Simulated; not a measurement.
# Eu²⁺ in [Xe] 4f7: an all-electron calculation

Wanted: eigenvalues, radial structure and energy terms of the europium ion Eu2+.

Method: scalar-relativistic Kohn-Sham, exchange-only PBE, spin-polarised, spherical densities, finite nucleus; open shells are filled with parallel spins first. Code: a radial shooting solver on a logarithmic mesh, Libxc functionals.

### 1 What is computed

- element: europium (Z = 63)
- charge: +2
- electrons: 61
- configuration: [Xe] 4f7
- nuclear rms radius: 5.1115 fm

The outer shells:

Eu²⁺
```
[Xe] core
4f [↑ ][↑ ][↑ ][↑ ][↑ ][↑ ][↑ ]
```

In the logs a row gives level, spin channel, occupation and eigenvalue; Etot, Ekin, Encl (electron-nucleus), Eh (Hartree) and Exc are energies, all in hartree; err is the last residual, it the number of iterations.

### 2 The run

The run's settings:

```text
Z 63
configuration [Xe] 4f7 6s0 5d0 6p0 5f0
relativity scalar-relativistic
functional pbe,
spin polarised
nucleus finite rms 5.1115 fm
c 137.035999084
```

The program printed:

```text
1s      1   1.0000       -1777.76631871
2s      1   1.0000        -292.28122379
2p      1   3.0000        -260.48283514
3s      1   1.0000         -64.66103150
3p      1   3.0000         -54.76332445
3d      1   5.0000         -41.51569785
4s      1   1.0000         -13.25307400
4p      1   3.0000          -9.99864850
4d      1   5.0000          -5.46467253
4f      1   7.0000          -0.60891472
5s      1   1.0000          -2.14076089
5p      1   3.0000          -1.36090351
6s      1   0.0000          -0.51282350
5d      1   0.0000          -0.48821787
6p      1   0.0000          -0.36644395
5f      1   0.0000          -0.14692311
1s      2   1.0000       -1777.76628538
2s      2   1.0000        -292.27997194
2p      2   3.0000        -260.48199464
3s      2   1.0000         -64.57337307
3p      2   3.0000         -54.67603663
3d      2   5.0000         -41.44878946
4s      2   1.0000         -13.03272044
4p      2   3.0000          -9.77831896
4d      2   5.0000          -5.24440944
4f      2   0.0000          -0.41791595
5s      2   1.0000          -2.00894883
5p      2   3.0000          -1.26243043
6s      2   0.0000          -0.48999221
5d      2   0.0000          -0.44905625
6p      2   0.0000          -0.34698942
5f      2   0.0000          -0.13823485
Etot -10839.500271834178
Ekin 11614.487594334796
Encl -26397.497674945203
Eh 4182.067215476324
Exc -238.55740670009544
err 9.72207336550021e-09
it 16
```

### 3 Orbitals and density

From the orbitals of this run (lengths in bohr):

| level | occupation | energy (eV) | <r> | outermost maximum (interpolated) | 90 % within | nodes |
| --- | --- | --- | --- | --- | --- | --- |
| 1s up | 1 | -48375 | 0.02232 | 0.0142 | 0.0403 | 0 |
| 1s down | 1 | -48375 | 0.02232 | 0.0142 | 0.0403 | 0 |
| 2s up | 1 | -7953.4 | 0.09512 | 0.0806 | 0.147 | 1 |
| 2s down | 1 | -7953.3 | 0.09512 | 0.0806 | 0.147 | 1 |
| 2p up | 3 | -7088.1 | 0.08389 | 0.0651 | 0.137 | 0 |
| 2p down | 3 | -7088.1 | 0.08389 | 0.0651 | 0.137 | 0 |
| 3s up | 1 | -1759.5 | 0.2497 | 0.229 | 0.366 | 2 |
| 3s down | 1 | -1757.1 | 0.2495 | 0.229 | 0.366 | 2 |
| 3p up | 3 | -1490.2 | 0.2482 | 0.225 | 0.371 | 1 |
| 3p down | 3 | -1487.8 | 0.2479 | 0.224 | 0.371 | 1 |
| 3d up | 5 | -1129.7 | 0.2261 | 0.184 | 0.352 | 0 |
| 3d down | 5 | -1127.9 | 0.2258 | 0.184 | 0.352 | 0 |
| 4s up | 1 | -360.63 | 0.5664 | 0.527 | 0.814 | 3 |
| 4s down | 1 | -354.64 | 0.5662 | 0.527 | 0.813 | 3 |
| 4p up | 3 | -272.08 | 0.5998 | 0.551 | 0.873 | 2 |
| 4p down | 3 | -266.08 | 0.5996 | 0.550 | 0.872 | 2 |
| 4d up | 5 | -148.70 | 0.6547 | 0.574 | 0.984 | 1 |
| 4d down | 5 | -142.71 | 0.6552 | 0.573 | 0.986 | 1 |
| 5s up | 1 | -58.253 | 1.371 | 1.23 | 1.98 | 4 |
| 5s down | 1 | -54.666 | 1.399 | 1.24 | 2.02 | 4 |
| 5p up | 3 | -37.032 | 1.609 | 1.39 | 2.36 | 3 |
| 5p down | 3 | -34.352 | 1.656 | 1.42 | 2.44 | 3 |
| 4f up | 7 | -16.569 | 0.9419 | 0.593 | 1.64 | 0 |
| 6s up | 0 | -13.955 | 3.540 | 3.21 | 5.05 | 5 |
| 6s down | 0 | -13.333 | 3.607 | 3.28 | 5.14 | 5 |
| 5d up | 0 | -13.285 | 2.566 | 2.01 | 3.98 | 2 |
| 5d down | 0 | -12.219 | 2.708 | 2.13 | 4.19 | 2 |
| 4f down | 0 | -11.372 | 1.052 | 0.596 | 1.92 | 0 |
| 6p up | 0 | -9.971 | 4.294 | 3.89 | 6.14 | 4 |

The radial density on a logarithmic grid:

| r (bohr) | 4πr²ρ (e/bohr) |
| --- | --- |
| 0.000794 | 2.634 |
| 0.00125 | 5.590 |
| 0.00198 | 11.47 |
| 0.00312 | 22.30 |
| 0.00492 | 39.89 |
| 0.00777 | 62.69 |
| 0.0123 | 81.08 |
| 0.0193 | 81.54 |
| 0.0305 | 74.04 |
| 0.0481 | 94.39 |
| 0.0759 | 109.6 |
| 0.119 | 83.73 |
| 0.187 | 97.69 |
| 0.296 | 56.23 |
| 0.467 | 45.30 |
| 0.736 | 32.01 |
| 1.16 | 12.21 |
| 1.83 | 5.335 |
| 2.89 | 0.6321 |
| 4.56 | 0.01406 |

Radial Coulomb (F) and exchange (G) integrals, eV:

| integral | shells | value |
| --- | --- | --- |
| F0 | 4f, 4f | 27.264 |
| F2 | 4f, 4f | 12.563 |
| F4 | 4f, 4f | 7.808 |
| F6 | 4f, 4f | 5.597 |
| F0 | 4f, 5p | 18.033 |
| F2 | 4f, 5p | 6.439 |
| G2 | 4f, 5p | 3.664 |
| G4 | 4f, 5p | 2.758 |
| F0 | 4f, 5s | 20.311 |
| G3 | 4f, 5s | 4.164 |

X-ray form factor f at sin θ/λ (1/Å): 0.05: 60.27, 0.15: 55.29, 0.25: 48.41, 0.4: 39.36, 0.6: 30.87, 1: 20.56, 1.5: 14.98.

### 4 What came out

```
                        quantity                     value
                    total energy       -10839.5003 hartree
exchange-correlation share of it                    2.20 %
                            −T/E                    1.0715
          highest occupied level         4f up, -16.569 eV
    most extended occupied level  5p down, <r> = 1.66 bohr
 radius at density 0.001 e/bohr³                 3.51 bohr
    maxima of the radial density                         4
         ionisation energy, NIST      24.84 (semi-emp.) eV
```

What this shows: The radial density shows 4 maxima for 5 occupied principal shells; where shells overlap, one shows as a shoulder or not at all. Relativity lifts −T/E to 1.071. Minus the highest eigenvalue, 16.569 eV, is 67 % of the tabulated ionisation energy (24.84 eV); the potential of a semilocal functional falls off too fast, so its top eigenvalue is too shallow. Open shells are spherical and high-spin; term and fine-structure splittings are not resolved. Spin-orbit splitting is averaged out at the scalar-relativistic level.

Cost: the run behind this took 0.35 s of wall time on one thread (processor not recorded).
